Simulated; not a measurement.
# GaBr (SMILES [Ga][Br]) at RPA@PBE0/aug-cc-pVTZ

What is the vertical singlet–triplet gap of GaBr at RPA@PBE0/aug-cc-pVTZ? 

The calculation is run with an electronic-structure code.

34 further runs of the same task are left out: 34 set aside as unsound or not needed.

### 1 Starting point

GaBr has 2 atoms, charge 0, and is taken as a singlet. As SMILES, `[Ga][Br]`. The coordinates come from a PBE0-D4/def2-TZVP relaxation.

Bond lengths: Ga1–Br2 2.374 Å.

### 2 A single-point energy at RPA@PBE0/aug-cc-pVTZ

Input file run.yaml:

```yaml
crystal:
  periodic: [false, false, false]
  atoms:
    - {symbol: Ga, position_ang: [-0.000000, -0.000000, 0.013830]}
    - {symbol: Br, position_ang: [0.000000, 0.000000, 2.388120]}
basis:
  gaussian: {orbitals: aug-cc-pVTZ}
hamiltonian: {xc: {name: PBE0}}
correlation: {method: rpa, frozen_orbitals: {Br: 9, Ga: 9}}
accuracy: high
```

On the command line:

```
$ dft run run.yaml --threads 1 --pin off --max-ram 3480MiB --events-out events.jsonl --progress --plain --runs-dir runs
```

Standard output:

```text
Warning: RAYON_NUM_THREADS=1 ignored (pool sized by the plan → 1); use --threads N
Functional definition: PBE0
  name "PBE0"
  parameter a = 0.25
  parameter kappa = 0.804
  parameter beta = 0.06672455060314922
  exchange = (1 - a)*pbe_x(kappa = kappa, mu = beta*pi^2/3) + a*exact_x
  correlation = pbe_c(beta = beta)
1523 factors; integrals over basis functions are off by at most 4.5e-9 eV
mean field evaluation 1: about -122412.6070 eV, gradient 1.6e1 eV
mean field evaluation 2: about -122412.6293 eV, gradient 1.6e1 eV
mean field evaluation 4: about -122413.3509 eV, gradient 2.6e0 eV
mean field evaluation 8: about -122413.3635 eV, gradient 1.1e-1 eV
mean field evaluation 16: about -122413.3636 eV, gradient 2.3e-6 eV
mean field -122413.36356517 eV, -4498.6081362621 hartree, gradient 2.6e-8 eV, S^2 0.000000; 0 other end points of the search recorded, 0 dependent functions left out
18 core orbitals not correlated: weight in the atoms' cores, before any rotation towards them, 1.000 or more for the frozen orbitals, at most 0.000 for the correlated occupied ones
reference -122337.16219508 eV, -4495.8077875623 hartree; 15, 15 occupied and 85, 85 virtual orbitals, 1523 factors
Total energy: -122351.29747691 eV, -4496.3272495884 hartree
```

Wall time 16 s (1 thread of Arm Neoverse V1, shared host); peak memory 0.35 GiB.

### 3 The triplet, same level

Input file input.yaml:

```yaml
crystal:
  periodic: [false, false, false]
  atoms:
    - {symbol: Ga, position_ang: [-0.000000, -0.000000, 0.013830]}
    - {symbol: Br, position_ang: [0.000000, 0.000000, 2.388120]}
basis:
  gaussian: {orbitals: aug-cc-pVTZ}
magnetization: {spin_polarized: true, initial_magnetization: 2}
hamiltonian: {xc: pbe0}
correlation: {method: rpa, frozen_orbitals: {Br: 9, Ga: 9}}
accuracy: high
```

On the command line:

```
$ dft run input.yaml --threads 1 --pin off --max-ram 3480MiB --events-out events.jsonl --progress --plain --runs-dir runs
```

Standard output, shortened:

```text
Warning: RAYON_NUM_THREADS=1 ignored (pool sized by the plan → 1); use --threads N
Functional definition: PBE0
  name "PBE0"
[...]
1523 factors; integrals over basis functions are off by at most 4.5e-9 eV
[...]
mean field -122410.08179408 eV, -4498.4875333990 hartree, gradient 8.5e-8 eV, S^2 2.004923; 2 other end points of the search recorded, 0 dependent functions left out
18 core orbitals not correlated: weight in the atoms' cores, before any rotation towards them, 1.000 or more for the frozen orbitals, at most 0.000 for the correlated occupied ones
reference -122334.52760559 eV, -4495.7109681845 hartree; 16, 14 occupied and 84, 86 virtual orbitals, 1523 factors
Total energy: -122348.10881216 eV, -4496.2100683201 hartree
```

It took 35 s on 1 thread of Arm Neoverse V1, shared host; peak memory 0.5 GiB.

### 4 Results

Level: RPA@PBE0/aug-cc-pVTZ, 18 core orbitals frozen.

| quantity | value |
| --- | --- |
| singlet: total energy | -4496.32725 Eh |
| singlet: RPA correlation energy (valence) | -519.5 mEh |
| triplet: total energy | -4496.21007 Eh |
| triplet: RPA correlation energy (valence) | -499.1 mEh |
| triplet: ⟨S²⟩ of the reference determinant | 2.005 |
| vertical energy of the triplet above the singlet | 3.189 eV |

At this shape the triplet lies 3.19 eV (74 kcal/mol) above the singlet.
